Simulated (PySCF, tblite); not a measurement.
# CBBrF2: diradical character, part 3 of 4

tblite 0.8.0 and PySCF 2.14.0. Atoms count from 0.

## Step 13: Diradical character: CASSCF and SC-NEVPT2/def2-SVP (2,2), geometry of multiplicity 1

Job settings and geometry (Å):

```
{"job": {"kind": "cas", "basis": "def2-SVP", "active": "magnetic"}, "charge": 0, "high_spin_multiplicity": 3}
C      0.850679     0.445841    -0.024208
Br     2.400145    -0.433986     0.005745
B     -0.633563     0.098804    -0.008850
F     -1.546041     1.050603    -0.014586
F     -1.053976    -1.155456     0.007528
```

Level: CASSCF and SC-NEVPT2/def2-SVP spin states, gas phase.

Standard output:

```text
start orbitals: natural orbitals of the high-spin HF determinant (converged)
active space: 2 electrons in 2 orbitals, 31 closed; orbitals optimised for multiplicities 3 1
macro   0  E = -2833.3312089988  dE =  0.000e+00  |g| = 1.117e-01
macro   1  E = -2833.3337530605  dE = -2.544e-03  |g| = 3.656e-02
macro   2  E = -2833.3342366924  dE = -4.836e-04  |g| = 1.601e-02
macro   3  E = -2833.3342959593  dE = -5.927e-05  |g| = 8.844e-03
macro   4  E = -2833.3343115947  dE = -1.564e-05  |g| = 3.342e-03
macro   5  E = -2833.3343139803  dE = -2.386e-06  |g| = 2.373e-03
macro   6  E = -2833.3343164821  dE = -2.502e-06  |g| = 2.006e-03
macro   7  E = -2833.3343179649  dE = -1.483e-06  |g| = 1.606e-03
macro   8  E = -2833.3343186486  dE = -6.837e-07  |g| = 8.458e-04
macro   9  E = -2833.3343189296  dE = -2.810e-07  |g| = 4.650e-04
macro  10  E = -2833.3343189951  dE = -6.545e-08  |g| = 2.449e-04
CASSCF converged, mean energy = -2833.3343189951
2S+1 = 3  root 0  E(CAS) = -2833.36004340  E(NEVPT2) = -2834.12367284  occupations 1.000 1.000
2S+1 = 1  root 0  E(CAS) = -2833.30859459  E(NEVPT2) = -2834.07576764  occupations 1.076 0.924
2S+1 = 1  root 1  E(CAS) = -2833.29656884  E(NEVPT2) = -2834.07616998  occupations 1.156 0.844
2S+1 = 1  root 2  E(CAS) = -2833.24429804  E(NEVPT2) = -2834.03213345  occupations 1.173 0.827
D(spin-spin) = 0.6085 cm-1, E/D = 0.036
D(spin-orbit) = 3.7383 cm-1, D(total) = 4.2748 cm-1, E/D = 0.011
```

It took 3 s on 1 thread of Arm Neoverse V1, shared host; peak memory 0.41 GiB.

Key values:

| quantity | value |
| --- | --- |
| J (CASSCF) | 5646 cm⁻¹ |
| J (NEVPT2) | 5257 cm⁻¹ |
| low less high spin (NEVPT2) | 30.1 kcal/mol |
| diradical index y0 | 0.92 |
| zero-field D | 4.275 cm⁻¹ |

## Step 14: Diradical character: CASSCF and SC-NEVPT2/def2-SVP (4,4), geometry of multiplicity 1

Job settings and geometry (Å):

```
{"job": {"kind": "cas", "basis": "def2-SVP", "active": "natural", "max": 8, "thr": 0.006, "orbitals": "high"}, "charge": 0, "high_spin_multiplicity": 3}
C      0.850679     0.445841    -0.024208
Br     2.400145    -0.433986     0.005745
B     -0.633563     0.098804    -0.008850
F     -1.546041     1.050603    -0.014586
F     -1.053976    -1.155456     0.007528
```

Level: CASSCF and SC-NEVPT2/def2-SVP spin states, gas phase.

Standard output:

```text
start orbitals: natural orbitals of the high-spin HF determinant (converged)
active space: 4 electrons in 4 orbitals, 30 closed; orbitals optimised for multiplicities 3
macro   0  E = -2833.3727253034  dE =  0.000e+00  |g| = 3.093e-02
macro   1  E = -2833.3739138927  dE = -1.189e-03  |g| = 1.636e-02
macro   2  E = -2833.3749031257  dE = -9.892e-04  |g| = 3.909e-02
macro   3  E = -2833.3758355817  dE = -9.325e-04  |g| = 1.650e-02
macro   4  E = -2833.3772412735  dE = -1.406e-03  |g| = 1.470e-02
macro   5  E = -2833.3778846259  dE = -6.434e-04  |g| = 4.192e-02
macro   6  E = -2833.3789873207  dE = -1.103e-03  |g| = 1.395e-02
macro   7  E = -2833.3791452931  dE = -1.580e-04  |g| = 5.696e-03
macro   8  E = -2833.3791671305  dE = -2.184e-05  |g| = 3.575e-03
macro   9  E = -2833.3791729332  dE = -5.803e-06  |g| = 1.823e-03
macro  10  E = -2833.3791739281  dE = -9.949e-07  |g| = 9.728e-04
macro  11  E = -2833.3791742794  dE = -3.512e-07  |g| = 4.785e-04
macro  12  E = -2833.3791743356  dE = -5.625e-08  |g| = 2.542e-04
CASSCF converged, mean energy = -2833.3791743356
2S+1 = 3  root 0  E(CAS) = -2833.37917434  E(NEVPT2) = -2834.11895236  occupations 1.974 1.000 1.000 0.026
2S+1 = 3  root 1  E(CAS) = -2833.02175953  E(NEVPT2) = -2833.85927839  occupations 1.830 1.000 0.837 0.333
2S+1 = 1  root 0  E(CAS) = -2833.31424043  E(NEVPT2) = -2834.06772435  occupations 1.979 1.052 0.948 0.021
2S+1 = 1  root 1  E(CAS) = -2833.31222720  E(NEVPT2) = -2834.06788098  occupations 1.979 1.171 0.828 0.021
2S+1 = 1  root 2  E(CAS) = -2833.25518786  E(NEVPT2) = -2834.02105216  occupations 1.975 1.185 0.817 0.023
D(spin-spin) = 0.6908 cm-1, E/D = 0.056
D(spin-orbit) = 3.0806 cm-1, D(total) = 3.7573 cm-1, E/D = 0.235
```

It took 2.1 s on 1 thread of Arm Neoverse V1, shared host; peak memory 0.41 GiB.

J and the spin gap of this run are not to be taken as properties: the orbitals were optimised for multiplicity 3 alone, so the other state lies too high.

## Step 15: Diradical character: HF/def2-SVP, geometry of multiplicity 1

Job settings and geometry (Å):

```
{"job": {"kind": "bs", "xc": "HF", "basis": "def2-SVP", "rks": true, "grid": 1}, "charge": 0, "high_spin_multiplicity": 3}
C      0.850679     0.445841    -0.024208
Br     2.400145    -0.433986     0.005745
B     -0.633563     0.098804    -0.008850
F     -1.546041     1.050603    -0.014586
F     -1.053976    -1.155456     0.007528
```

Level: HF/def2-SVP high-spin, broken-symmetry and restricted single points, gas phase.

Standard output:

```text
high-spin state, multiplicity 3
final grid: 58704 points
cycle   1  E = -2833.2265761153  dE = -3.999e-01  |g| = 4.949e-01  |ddm| = 1.865e+00
cycle   2  E = -2833.3257985971  dE = -9.922e-02  |g| = 2.883e-01  |ddm| = 6.080e-01
cycle   3  E = -2833.3627592475  dE = -3.696e-02  |g| = 6.181e-02  |ddm| = 2.408e-01
cycle   4  E = -2833.3682166363  dE = -5.457e-03  |g| = 2.698e-02  |ddm| = 1.231e-01
cycle   5  E = -2833.3695385407  dE = -1.322e-03  |g| = 1.397e-02  |ddm| = 5.743e-02
cycle   6  E = -2833.3699772075  dE = -4.387e-04  |g| = 5.607e-03  |ddm| = 4.172e-02
cycle   7  E = -2833.3700541025  dE = -7.689e-05  |g| = 1.881e-03  |ddm| = 2.082e-02
cycle   8  E = -2833.3700617178  dE = -7.615e-06  |g| = 8.493e-04  |ddm| = 6.843e-03
cycle   9  E = -2833.3700629925  dE = -1.275e-06  |g| = 4.047e-04  |ddm| = 2.479e-03
cycle  10  E = -2833.3700633657  dE = -3.732e-07  |g| = 1.873e-04  |ddm| = 1.489e-03
cycle  11  E = -2833.3700634480  dE = -8.233e-08  |g| = 6.427e-05  |ddm| = 8.152e-04
cycle  12  E = -2833.3700634541  dE = -6.075e-09  |g| = 2.466e-05  |ddm| = 1.758e-04
converged SCF energy = -2833.3700634541

broken-symmetry state, M_S = 0, start: spins of the second site flipped
final grid: 28296 points
cycle   1  E = -2833.3396600035  dE = -8.486e-03  |g| = 3.125e-02  |ddm| = 1.166e-01
cycle   2  E = -2833.3406209948  dE = -9.610e-04  |g| = 1.216e-02  |ddm| = 4.251e-02
cycle   3  E = -2833.3408714166  dE = -2.504e-04  |g| = 4.569e-03  |ddm| = 2.819e-02
cycle   4  E = -2833.3409091898  dE = -3.777e-05  |g| = 2.411e-03  |ddm| = 1.077e-02
cycle   5  E = -2833.3409218528  dE = -1.266e-05  |g| = 7.060e-04  |ddm| = 8.943e-03
cycle   6  E = -2833.3409227682  dE = -9.154e-07  |g| = 3.768e-04  |ddm| = 2.022e-03
cycle   7  E = -2833.3409231458  dE = -3.776e-07  |g| = 1.554e-04  |ddm| = 1.681e-03
cycle   8  E = -2833.3409232432  dE = -9.741e-08  |g| = 1.153e-04  |ddm| = 6.180e-04
cycle   9  E = -2833.3409233105  dE = -6.729e-08  |g| = 1.010e-04  |ddm| = 4.287e-04
cycle  10  E = -2833.3409233609  dE = -5.038e-08  |g| = 9.729e-05  |ddm| = 3.231e-04
cycle  11  E = -2833.3409234137  dE = -5.284e-08  |g| = 9.633e-05  |ddm| = 3.368e-04
cycle  12  E = -2833.3409234800  dE = -6.622e-08  |g| = 9.585e-05  |ddm| = 4.245e-04
cycle  13  E = -2833.3409236366  dE = -1.567e-07  |g| = 9.513e-05  |ddm| = 1.013e-03
cycle  14  E = -2833.3409239365  dE = -2.998e-07  |g| = 9.390e-05  |ddm| = 1.964e-03
cycle  15  E = -2833.3409247352  dE = -7.987e-07  |g| = 9.062e-05  |ddm| = 5.400e-03
cycle  16  E = -2833.3409269172  dE = -2.182e-06  |g| = 8.821e-05  |ddm| = 1.632e-02
cycle  17  E = -2833.3409269593  dE = -4.215e-08  |g| = 8.348e-05  |ddm| = 3.358e-04
cycle  18  E = -2833.3409312404  dE = -4.281e-06  |g| = 3.400e-04  |ddm| = 4.826e-02
cycle  19  E = -2833.3409312946  dE = -5.426e-08  |g| = 3.733e-04  |ddm| = 1.310e-03
cycle  20  E = -2833.3409320634  dE = -7.688e-07  |g| = 5.863e-04  |ddm| = 2.304e-02
cycle  21  E = -2833.3409320635  dE = -1.410e-10  |g| = 5.835e-04  |ddm| = 1.052e-04
cycle  22  E = -2833.3409320532  dE =  1.031e-08  |g| = 5.974e-04  |ddm| = 1.991e-04
cycle  23  E = -2833.3409316298  dE =  4.234e-07  |g| = 2.427e-04  |ddm| = 1.824e-02
cycle  24  E = -2833.3409316204  dE =  9.430e-09  |g| = 1.032e-04  |ddm| = 1.219e-03
cycle  25  E = -2833.3409324941  dE = -8.737e-07  |g| = 3.839e-04  |ddm| = 3.652e-02
cycle  26  E = -2833.3409324458  dE =  4.830e-08  |g| = 4.794e-05  |ddm| = 1.435e-02
cycle  27  E = -2833.3409326043  dE = -1.585e-07  |g| = 5.324e-05  |ddm| = 1.073e-02
cycle  28  E = -2833.3409326217  dE = -1.743e-08  |g| = 1.060e-05  |ddm| = 2.552e-03
cycle  29  E = -2833.3409326275  dE = -5.747e-09  |g| = 9.606e-06  |ddm| = 2.024e-03
converged SCF energy = -2833.3409326275

<S^2> high spin = 2.0242, broken symmetry = 1.0126
E(HS) - E(BS) = -6393.48 cm-1
J_noodleman = 6393.48 cm-1
J_unprojected = 3196.74 cm-1
J_yamaguchi = 6320.32 cm-1

restricted closed-shell singlet
final grid: 28296 points
cycle   1  E = -2833.2872149276  dE = -1.304e-02  |g| = 4.681e-02  |ddm| = 2.608e-01
cycle   2  E = -2833.2884011686  dE = -1.186e-03  |g| = 2.024e-02  |ddm| = 8.512e-02
cycle   3  E = -2833.2886352872  dE = -2.341e-04  |g| = 8.692e-03  |ddm| = 3.640e-02
cycle   4  E = -2833.2887214541  dE = -8.617e-05  |g| = 3.837e-03  |ddm| = 2.514e-02
cycle   5  E = -2833.2887336604  dE = -1.221e-05  |g| = 1.600e-03  |ddm| = 8.995e-03
cycle   6  E = -2833.2887393126  dE = -5.652e-06  |g| = 1.146e-03  |ddm| = 5.749e-03
cycle   7  E = -2833.2887429827  dE = -3.670e-06  |g| = 1.062e-03  |ddm| = 4.104e-03
cycle   8  E = -2833.2887470360  dE = -4.053e-06  |g| = 1.043e-03  |ddm| = 4.589e-03
cycle   9  E = -2833.2887522291  dE = -5.193e-06  |g| = 1.028e-03  |ddm| = 5.941e-03
cycle  10  E = -2833.2887737434  dE = -2.151e-05  |g| = 9.713e-04  |ddm| = 2.558e-02
cycle  11  E = -2833.2888614126  dE = -8.767e-05  |g| = 1.214e-03  |ddm| = 1.309e-01
cycle  12  E = -2833.2888616004  dE = -1.878e-07  |g| = 1.258e-03  |ddm| = 4.519e-04
cycle  13  E = -2833.2888714222  dE = -9.822e-06  |g| = 1.179e-03  |ddm| = 1.934e-02
cycle  14  E = -2833.2888976615  dE = -2.624e-05  |g| = 1.469e-03  |ddm| = 6.553e-02
cycle  15  E = -2833.2888960306  dE =  1.631e-06  |g| = 1.461e-03  |ddm| = 4.956e-03
cycle  16  E = -2833.2888982078  dE = -2.177e-06  |g| = 1.741e-03  |ddm| = 7.716e-03
cycle  17  E = -2833.2889082673  dE = -1.006e-05  |g| = 2.077e-03  |ddm| = 3.824e-02
cycle  18  E = -2833.2889070482  dE =  1.219e-06  |g| = 1.522e-03  |ddm| = 8.727e-03
cycle  19  E = -2833.2889156418  dE = -8.594e-06  |g| = 6.625e-04  |ddm| = 3.610e-02
cycle  20  E = -2833.2889190715  dE = -3.430e-06  |g| = 2.602e-04  |ddm| = 2.261e-02
cycle  21  E = -2833.2889214819  dE = -2.410e-06  |g| = 1.434e-04  |ddm| = 3.052e-02
cycle  22  E = -2833.2889218119  dE = -3.301e-07  |g| = 4.598e-05  |ddm| = 1.254e-02
cycle  23  E = -2833.2889218282  dE = -1.625e-08  |g| = 4.316e-05  |ddm| = 2.217e-03
cycle  24  E = -2833.2889218319  dE = -3.754e-09  |g| = 2.847e-05  |ddm| = 1.842e-03
converged SCF energy = -2833.2889218319
```

Run time: 3 s. Hardware: 1 thread of Arm Neoverse V1, shared host; peak memory 0.41 GiB.

In short:

| quantity | value |
| --- | --- |
| J (Yamaguchi) | 6320 cm⁻¹ |
| low less high spin, projected | 36.6 kcal/mol |
| closed shell less high spin (no spin gap: the broken-symmetry state lies far lower) | 50.9 kcal/mol |

## Step 16: Diradical character: TPSS/def2-SVP, geometry of multiplicity 1

Job settings and geometry (Å):

```
{"job": {"kind": "bs", "xc": "TPSS", "basis": "def2-SVP", "rks": true, "grid": 2}, "charge": 0, "high_spin_multiplicity": 3}
C      0.850679     0.445841    -0.024208
Br     2.400145    -0.433986     0.005745
B     -0.633563     0.098804    -0.008850
F     -1.546041     1.050603    -0.014586
F     -1.053976    -1.155456     0.007528
```

Method: TPSS/def2-SVP high-spin, broken-symmetry and restricted single points, gas phase.

Standard output:

```text
high-spin state, multiplicity 3
final grid: 58704 points
cycle   1  E = -2836.2216669991  dE = -2.559e-02  |g| = 1.983e-01  |ddm| = 4.963e-01
cycle   2  E = -2836.1895326349  dE =  3.213e-02  |g| = 3.257e-01  |ddm| = 4.238e-01
cycle   3  E = -2836.2333712721  dE = -4.384e-02  |g| = 5.180e-02  |ddm| = 3.184e-01
cycle   4  E = -2836.2347603664  dE = -1.389e-03  |g| = 1.355e-02  |ddm| = 6.087e-02
cycle   5  E = -2836.2348472884  dE = -8.692e-05  |g| = 3.865e-03  |ddm| = 1.492e-02
cycle   6  E = -2836.2348538839  dE = -6.595e-06  |g| = 1.570e-03  |ddm| = 6.497e-03
cycle   7  E = -2836.2348552505  dE = -1.367e-06  |g| = 5.299e-04  |ddm| = 2.491e-03
cycle   8  E = -2836.2348553291  dE = -7.852e-08  |g| = 3.584e-04  |ddm| = 6.636e-04
cycle   9  E = -2836.2348553791  dE = -5.007e-08  |g| = 4.717e-05  |ddm| = 3.867e-04
cycle  10  E = -2836.2348553804  dE = -1.301e-09  |g| = 9.556e-06  |ddm| = 6.394e-05
converged SCF energy = -2836.2348553804

broken-symmetry state, M_S = 0, start: spins of the second site flipped
final grid: 58704 points
cycle   1  E = -2836.2199606556  dE = -3.192e-03  |g| = 2.255e-02  |ddm| = 1.185e-01
cycle   2  E = -2836.2185545739  dE =  1.406e-03  |g| = 5.367e-02  |ddm| = 9.484e-02
cycle   3  E = -2836.2203313391  dE = -1.777e-03  |g| = 4.303e-03  |ddm| = 6.029e-02
cycle   4  E = -2836.2203412378  dE = -9.899e-06  |g| = 2.442e-03  |ddm| = 8.193e-03
cycle   5  E = -2836.2203435905  dE = -2.353e-06  |g| = 7.386e-04  |ddm| = 2.339e-03
cycle   6  E = -2836.2203437726  dE = -1.821e-07  |g| = 3.513e-04  |ddm| = 8.533e-04
cycle   7  E = -2836.2203438413  dE = -6.871e-08  |g| = 5.657e-05  |ddm| = 4.157e-04
cycle   8  E = -2836.2203438609  dE = -1.959e-08  |g| = 5.256e-05  |ddm| = 4.085e-04
cycle   9  E = -2836.2203438754  dE = -1.449e-08  |g| = 5.006e-05  |ddm| = 3.048e-04
cycle  10  E = -2836.2203438895  dE = -1.410e-08  |g| = 4.890e-05  |ddm| = 2.995e-04
cycle  11  E = -2836.2203439314  dE = -4.190e-08  |g| = 4.799e-05  |ddm| = 9.044e-04
cycle  12  E = -2836.2203441031  dE = -1.717e-07  |g| = 4.645e-05  |ddm| = 3.910e-03
cycle  13  E = -2836.2203444776  dE = -3.745e-07  |g| = 3.906e-05  |ddm| = 1.014e-02
cycle  14  E = -2836.2203449321  dE = -4.545e-07  |g| = 5.570e-05  |ddm| = 2.190e-02
cycle  15  E = -2836.2203449127  dE =  1.940e-08  |g| = 5.088e-05  |ddm| = 1.856e-03
cycle  16  E = -2836.2203448685  dE =  4.423e-08  |g| = 3.746e-05  |ddm| = 3.382e-03
cycle  17  E = -2836.2203449644  dE = -9.590e-08  |g| = 5.747e-05  |ddm| = 9.485e-03
cycle  18  E = -2836.2203449719  dE = -7.486e-09  |g| = 4.730e-05  |ddm| = 1.283e-03
converged SCF energy = -2836.2203449719

<S^2> high spin = 2.0075, broken symmetry = 1.0038
E(HS) - E(BS) = -3184.67 cm-1
J_noodleman = 3184.67 cm-1
J_unprojected = 1592.33 cm-1
J_yamaguchi = 3172.76 cm-1

restricted closed-shell singlet
final grid: 58704 points
cycle   1  E = -2836.1120446949  dE =  5.450e-02  |g| = 4.392e-01  |ddm| = 2.285e+00
cycle   2  E = -2835.9737646087  dE =  1.383e-01  |g| = 8.711e-01  |ddm| = 2.609e+00
cycle   3  E = -2836.1517736369  dE = -1.780e-01  |g| = 2.821e-01  |ddm| = 7.770e-01
cycle   4  E = -2836.1645284160  dE = -1.275e-02  |g| = 2.225e-01  |ddm| = 2.426e+00
cycle   5  E = -2836.1719771998  dE = -7.449e-03  |g| = 1.462e-01  |ddm| = 2.378e+00
cycle   6  E = -2836.1695226213  dE =  2.455e-03  |g| = 1.825e-01  |ddm| = 2.339e+00
cycle   7  E = -2836.1748185423  dE = -5.296e-03  |g| = 1.330e-01  |ddm| = 7.151e-01
cycle   8  E = -2836.1746930247  dE =  1.255e-04  |g| = 1.168e-01  |ddm| = 2.294e+00
cycle   9  E = -2836.1733553636  dE =  1.338e-03  |g| = 1.204e-01  |ddm| = 1.146e+00
cycle  10  E = -2836.1735006362  dE = -1.453e-04  |g| = 1.440e-01  |ddm| = 2.287e+00
cycle  11  E = -2836.1749167773  dE = -1.416e-03  |g| = 1.316e-01  |ddm| = 1.771e-01
cycle  12  E = -2836.1755015997  dE = -5.848e-04  |g| = 1.137e-01  |ddm| = 1.518e+00
cycle  13  E = -2836.1756149791  dE = -1.134e-04  |g| = 1.125e-01  |ddm| = 2.328e+00
cycle  14  E = -2836.1757355119  dE = -1.205e-04  |g| = 1.113e-01  |ddm| = 2.345e+00
cycle  15  E = -2836.1752846798  dE =  4.508e-04  |g| = 1.139e-01  |ddm| = 8.620e-02
cycle  16  E = -2836.1736398796  dE =  1.645e-03  |g| = 1.212e-01  |ddm| = 1.901e+00
cycle  17  E = -2836.1723193215  dE =  1.321e-03  |g| = 1.351e-01  |ddm| = 8.559e-01
cycle  18  E = -2836.1735762598  dE = -1.257e-03  |g| = 1.207e-01  |ddm| = 1.517e-01
cycle  19  E = -2836.1721017315  dE =  1.475e-03  |g| = 1.510e-01  |ddm| = 2.321e+00
cycle  20  E = -2836.1723925241  dE = -2.908e-04  |g| = 1.468e-01  |ddm| = 1.328e-01
cycle  21  E = -2836.1713825363  dE =  1.010e-03  |g| = 1.556e-01  |ddm| = 1.210e-01
cycle  22  E = -2836.1782297011  dE = -6.847e-03  |g| = 1.084e-01  |ddm| = 1.772e+00
cycle  23  E = -2836.1747344413  dE =  3.495e-03  |g| = 1.296e-01  |ddm| = 1.383e+00
cycle  24  E = -2836.1722115253  dE =  2.523e-03  |g| = 1.372e-01  |ddm| = 2.314e+00
cycle  25  E = -2836.1692308809  dE =  2.981e-03  |g| = 1.670e-01  |ddm| = 3.092e-01
cycle  26  E = -2836.1690072396  dE =  2.236e-04  |g| = 1.703e-01  |ddm| = 1.265e-01
cycle  27  E = -2836.1684119201  dE =  5.953e-04  |g| = 1.764e-01  |ddm| = 2.992e-02
cycle  28  E = -2836.1638702287  dE =  4.542e-03  |g| = 2.186e-01  |ddm| = 2.341e+00
cycle  29  E = -2836.1593087714  dE =  4.561e-03  |g| = 2.459e-01  |ddm| = 4.365e-02
cycle  30  E = -2836.1672189879  dE = -7.910e-03  |g| = 1.917e-01  |ddm| = 6.799e-02
cycle  31  E = -2836.1723468876  dE = -5.128e-03  |g| = 1.313e-01  |ddm| = 2.330e+00
cycle  32  E = -2836.1701674918  dE =  2.179e-03  |g| = 1.712e-01  |ddm| = 2.338e+00
cycle  33  E = -2836.1789525589  dE = -8.785e-03  |g| = 9.472e-02  |ddm| = 1.257e+00
cycle  34  E = -2836.1724037093  dE =  6.549e-03  |g| = 1.483e-01  |ddm| = 1.588e+00
cycle  35  E = -2836.1691787391  dE =  3.225e-03  |g| = 1.705e-01  |ddm| = 2.356e+00
SCF not converged, last energy = -2836.1691787391
restart with level shift 0.3
final grid: 58704 points
cycle   1  E = -2836.1759645878  dE = -9.415e-03  |g| = 5.883e-02  |ddm| = 2.465e-01
cycle   2  E = -2836.1769707445  dE = -1.006e-03  |g| = 4.378e-02  |ddm| = 1.031e-01
cycle   3  E = -2836.1775200590  dE = -5.493e-04  |g| = 1.173e-02  |ddm| = 4.731e-02
cycle   4  E = -2836.1775885009  dE = -6.844e-05  |g| = 7.575e-03  |ddm| = 2.262e-02
cycle   5  E = -2836.1776158744  dE = -2.737e-05  |g| = 2.962e-03  |ddm| = 1.199e-02
cycle   6  E = -2836.1776304666  dE = -1.459e-05  |g| = 2.072e-03  |ddm| = 8.849e-03
cycle   7  E = -2836.1776430794  dE = -1.261e-05  |g| = 1.959e-03  |ddm| = 7.707e-03
cycle   8  E = -2836.1776557828  dE = -1.270e-05  |g| = 1.981e-03  |ddm| = 7.709e-03
cycle   9  E = -2836.1776697734  dE = -1.399e-05  |g| = 2.579e-03  |ddm| = 8.840e-03
cycle  10  E = -2836.1776848642  dE = -1.509e-05  |g| = 2.917e-03  |ddm| = 9.148e-03
...
cycle  60  E = -2836.1807521017  dE = -1.647e-05  |g| = 5.988e-03  |ddm| = 8.725e-03
cycle  61  E = -2836.1807586536  dE = -6.552e-06  |g| = 8.309e-03  |ddm| = 7.094e-03
cycle  62  E = -2836.1807976282  dE = -3.897e-05  |g| = 4.836e-03  |ddm| = 1.059e-02
cycle  63  E = -2836.1808297851  dE = -3.216e-05  |g| = 3.487e-03  |ddm| = 1.109e-02
cycle  64  E = -2836.1808121880  dE =  1.760e-05  |g| = 1.048e-02  |ddm| = 9.214e-03
cycle  65  E = -2836.1807423423  dE =  6.985e-05  |g| = 1.829e-02  |ddm| = 9.912e-03
cycle  66  E = -2836.1808263391  dE = -8.400e-05  |g| = 9.495e-03  |ddm| = 1.113e-02
cycle  67  E = -2836.1808692527  dE = -4.291e-05  |g| = 5.496e-03  |ddm| = 1.054e-02
cycle  68  E = -2836.1809026135  dE = -3.336e-05  |g| = 3.530e-03  |ddm| = 1.123e-02
cycle  69  E = -2836.1809134351  dE = -1.082e-05  |g| = 6.076e-03  |ddm| = 7.926e-03
cycle  70  E = -2836.1809059516  dE =  7.483e-06  |g| = 9.892e-03  |ddm| = 6.299e-03
SCF not converged, last energy = -2836.1809059516
```

Run time: 60 s. Hardware: 1 thread of Arm Neoverse V1, shared host; peak memory 0.41 GiB.

The closed-shell SCF did not converge, so its energy is left aside; the high-spin and broken-symmetry states did.

In short:

| quantity | value |
| --- | --- |
| J (Yamaguchi) | 3173 cm⁻¹ |
| low less high spin, projected | 18.2 kcal/mol |

(Part 3 of 4 ends here.)
